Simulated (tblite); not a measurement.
**CH8OSi2 (SMILES C[SiH](O)[SiH3]): IPEA1-xTB**

Aim: the vertical singlet–triplet gap of CH8OSi2 at IPEA1-xTB, from 2 runs. 

The calculation is run with tblite 0.8.0.

20 further runs of the same task are left out: 20 set aside as unsound or not needed.

## (1) The system as given

The species is CH8OSi2 (12 atoms), meant as a singlet with charge 0. As SMILES, `C[SiH](O)[SiH3]`. The coordinates come from a PBE0-D4/def2-TZVP relaxation. This is one conformer, not always the lowest.

Bond lengths: C1–Si2 1.869 Å, Si2–O3 1.657 Å, Si2–Si4 2.342 Å, C1–H5 1.092 Å, C1–H6 1.094 Å, C1–H7 1.094 Å, Si2–H8 1.496 Å, O3–H9 0.958 Å, Si4–H10 1.489 Å, Si4–H11 1.490 Å, Si4–H12 1.488 Å. Some angles: C1–Si2–O3 112.1°, C1–Si2–Si4 111.5°, O3–Si2–Si4 105.7°, C1–Si2–H8 107.9°, O3–Si2–H8 110.0°, Si4–Si2–H8 109.6°, Si2–C1–H5 111.1°, Si2–C1–H6 111.1°, Si2–C1–H7 110.3°, Si2–O3–H9 117.6°.

## (2) Energy and forces at IPEA1-xTB

File calc.py:

```python
import json
import numpy as np
from tblite.interface import Calculator

symbols = ["C", "Si", "O", "Si", "H", "H", "H", "H", "H", "H", "H", "H"]
numbers = np.array([6, 14, 8, 14, 1, 1, 1, 1, 1, 1, 1, 1])
positions = np.array([  # bohr
    [-2.131800, 2.406188, 0.390606],
    [-0.192374, -0.447865, 1.143473],
    [2.141060, 0.202957, 3.126930],
    [1.737414, -2.100053, -2.479699],
    [-0.974343, 3.890757, -0.456180],
    [-3.022428, 3.171149, 2.091549],
    [-3.635077, 1.919962, -0.942028],
    [-1.907490, -2.388992, 2.275041],
    [1.700565, 0.634003, 4.829573],
    [3.433065, -0.195965, -3.670037],
    [-0.243775, -2.795850, -4.356764],
    [3.240880, -4.400605, -1.888403],
])

calc = Calculator("IPEA1-xTB", numbers, positions, charge=0, uhf=0)
calc.set("verbosity", 0)
calc.set("accuracy", 0.1)
calc.add("spin-polarization", 1.0)
sp = calc.singlepoint()

print(f"Energy: {sp.get('energy') * 2625.4996:.8f} kJ/mol")
eps = np.atleast_2d(sp.get("orbital-energies")) * 27.211386
occ = np.atleast_2d(sp.get("orbital-occupations"))
filled = occ.sum(axis=0) if eps.shape[0] == 1 else occ[0]
homo = np.nonzero(filled > 0.5)[0].max()
print("  MO   occupation   energy/eV")
for i in range(max(0, homo - 4), min(eps.shape[1], homo + 5)):
    print(f"{i + 1:4d} {filled[i]:10.4f} {eps[0, i]:12.4f}")
mu = sp.get("dipole") * 2.541746
print(f"dipole: {np.linalg.norm(mu):.4f} D, components " + " ".join(f"{c:.4f}" for c in mu))
q = sp.get("charges")
g = sp.get("gradient")
print("atom     charge      dE/dx        dE/dy        dE/dz   (Eh/bohr)")
for i, s in enumerate(symbols):
    print(f"{s:<2}{i + 1:<3} {q[i]:9.4f} {g[i, 0]:12.7f} {g[i, 1]:12.7f} {g[i, 2]:12.7f}")
print(f"gradient norm {np.linalg.norm(g):.6f} Eh/bohr")
out = {k: np.asarray(sp.get(k)).tolist() for k in ("energy", "gradient", "charges", "dipole", "orbital-energies", "orbital-occupations")}
out.update(symbols=symbols, positions=(positions * 0.529177210903).tolist())
json.dump(out, open("results.json", "w"))
```

On the command line:

```bash
$ python calc.py
```

The log of the run:

```text
Energy: -40771.02680249 kJ/mol
  MO   occupation   energy/eV
   9     1.0000     -13.8806
  10     1.0000     -13.1058
  11     1.0000     -13.0955
  12     1.0000     -12.2022
  13     1.0000     -11.1241
  14     0.0000      -7.2378
  15     0.0000      -6.5562
  16     0.0000      -5.7727
  17     0.0000      -4.9663
dipole: 2.7804 D, components -1.2522 1.6711 1.8357
atom     charge      dE/dx        dE/dy        dE/dz   (Eh/bohr)
C 1     -0.1124    0.0051650    0.0025211    0.0000188
Si2      0.1598   -0.0389350    0.0318630   -0.0161703
O 3     -0.3126    0.0459198    0.0082829    0.0171636
Si4      0.0890    0.0003265   -0.0008364   -0.0009283
H 5      0.0436    0.0024227   -0.0071810    0.0019514
H 6      0.0403    0.0043230   -0.0071151    0.0001779
H 7      0.0388    0.0049238   -0.0071236    0.0025832
H 8     -0.0524   -0.0098018   -0.0152259    0.0067284
H 9      0.2418   -0.0167977   -0.0025153   -0.0044760
H 10    -0.0464    0.0110415    0.0168030   -0.0054613
H 11    -0.0477   -0.0175527   -0.0036727   -0.0106556
H 12    -0.0419    0.0089650   -0.0158000    0.0090682
gradient norm 0.086456 Eh/bohr
```

It took 0.29 s on 1 thread of Intel Xeon at 2.70GHz, shared host.

## (3) The triplet at the same level

File molecule.xyz:

```xyz
12
start geometry
C     -1.128100     1.273300     0.206700
Si    -0.101800    -0.237000     0.605100
O      1.133000     0.107400     1.654700
Si     0.919400    -1.111300    -1.312200
H     -0.515600     2.058900    -0.241400
H     -1.599400     1.678100     1.106800
H     -1.923600     1.016000    -0.498500
H     -1.009400    -1.264200     1.203900
H      0.899900     0.335500     2.555700
H      1.816700    -0.103700    -1.942100
H     -0.129000    -1.479500    -2.305500
H      1.715000    -2.328700    -0.999300
```

File run.py:

```python
# IPEA1-xTB energy and gradient
import json
import numpy as np
from tblite.interface import Calculator
from tblite.interface import symbols_to_numbers

symbols = list(map(str, np.loadtxt("molecule.xyz", skiprows=2, usecols=0, dtype=str, ndmin=1)))
numbers = np.array(symbols_to_numbers(symbols))
positions = np.loadtxt("molecule.xyz", skiprows=2, usecols=(1, 2, 3), ndmin=2) / 0.529177210903

xtb = Calculator("IPEA1-xTB", numbers, positions, charge=0, uhf=2)
xtb.set("verbosity", 0)
xtb.set("accuracy", 0.1)
xtb.add("spin-polarization", 1.0)
sp = xtb.singlepoint()

print(f"E(total): {sp.get('energy') * 27.211386:.8f} eV")
eps = np.atleast_2d(sp.get("orbital-energies")) * 27.211386
occ = np.atleast_2d(sp.get("orbital-occupations"))
filled = occ.sum(axis=0) if eps.shape[0] == 1 else occ[0]
homo = np.nonzero(filled > 0.5)[0].max()
print(f"HOMO {eps[0, homo]:.4f} eV")
if homo + 1 < eps.shape[1]:
    print(f"LUMO {eps[0, homo + 1]:.4f} eV, gap {eps[0, homo + 1] - eps[0, homo]:.4f} eV")
mu = sp.get("dipole") * 2.541746
print(f"dipole: {np.linalg.norm(mu):.4f} D, components " + " ".join(f"{c:.4f}" for c in mu))
q = sp.get("charges")
g = sp.get("gradient")
print("atom     charge      dE/dx        dE/dy        dE/dz   (Eh/bohr)")
for i, s in enumerate(symbols):
    print(f"{s:<2}{i + 1:<3} {q[i]:9.4f} {g[i, 0]:12.7f} {g[i, 1]:12.7f} {g[i, 2]:12.7f}")
print(f"gradient norm {np.linalg.norm(g):.6f} Eh/bohr")
out = {k: np.asarray(sp.get(k)).tolist() for k in ("energy", "gradient", "charges", "dipole", "orbital-energies", "orbital-occupations")}
out.update(symbols=symbols, positions=(positions * 0.529177210903).tolist())
json.dump(out, open("results.json", "w"))
```

On the command line:

```bash
$ python run.py
```

The log of the run:

```text
E(total): -418.66681266 eV
HOMO -6.7704 eV
LUMO -6.3036 eV, gap 0.4668 eV
dipole: 2.5566 D, components -1.9986 1.5518 0.3654
atom     charge      dE/dx        dE/dy        dE/dz   (Eh/bohr)
C 1     -0.0908    0.0111743   -0.0072566    0.0174099
Si2      0.1686   -0.0453911    0.0367975   -0.0317241
O 3     -0.3483    0.0493136    0.0085880    0.0230517
Si4      0.1217   -0.0027269    0.0019729   -0.0031082
H 5      0.0436    0.0030238   -0.0062239    0.0008018
H 6      0.0446   -0.0011393   -0.0020347   -0.0009916
H 7      0.0392    0.0043011   -0.0082880    0.0016079
H 8     -0.0330   -0.0146677   -0.0106793    0.0120216
H 9      0.1885   -0.0196706   -0.0044026   -0.0168612
H 10    -0.0436    0.0139799    0.0118670   -0.0034290
H 11    -0.0580   -0.0122070   -0.0032768   -0.0007932
H 12    -0.0326    0.0140098   -0.0170634    0.0020143
gradient norm 0.101333 Eh/bohr
```

It took 0.28 s on 1 thread of Intel Xeon at 2.70GHz, shared host.

## (4) Summary of results

At IPEA1-xTB:

```
                                        quantity         value
                           singlet: total energy  -15.52886 Eh
                          singlet: dipole moment        2.78 D
                            singlet: HOMO energy     -11.12 eV
                            singlet: LUMO energy      -7.24 eV
                          singlet: HOMO–LUMO gap       3.89 eV
               singlet: largest force on an atom    2.717 eV/Å
                           triplet: total energy  -15.38572 Eh
                          triplet: dipole moment        2.56 D
  triplet: HOMO energy (as the program lists it)      -6.77 eV
  triplet: LUMO energy (as the program lists it)      -6.30 eV
               triplet: largest force on an atom    3.419 eV/Å
vertical energy of the triplet above the singlet      3.895 eV
```

In words: At this shape the triplet lies 3.90 eV (90 kcal/mol) above the singlet. The largest force (singlet) is 2.72 eV/Å: the shape isn't a stationary point for this species at this level. Mulliken charges (triplet) run from -0.35 on O3 to +0.19 on H9.
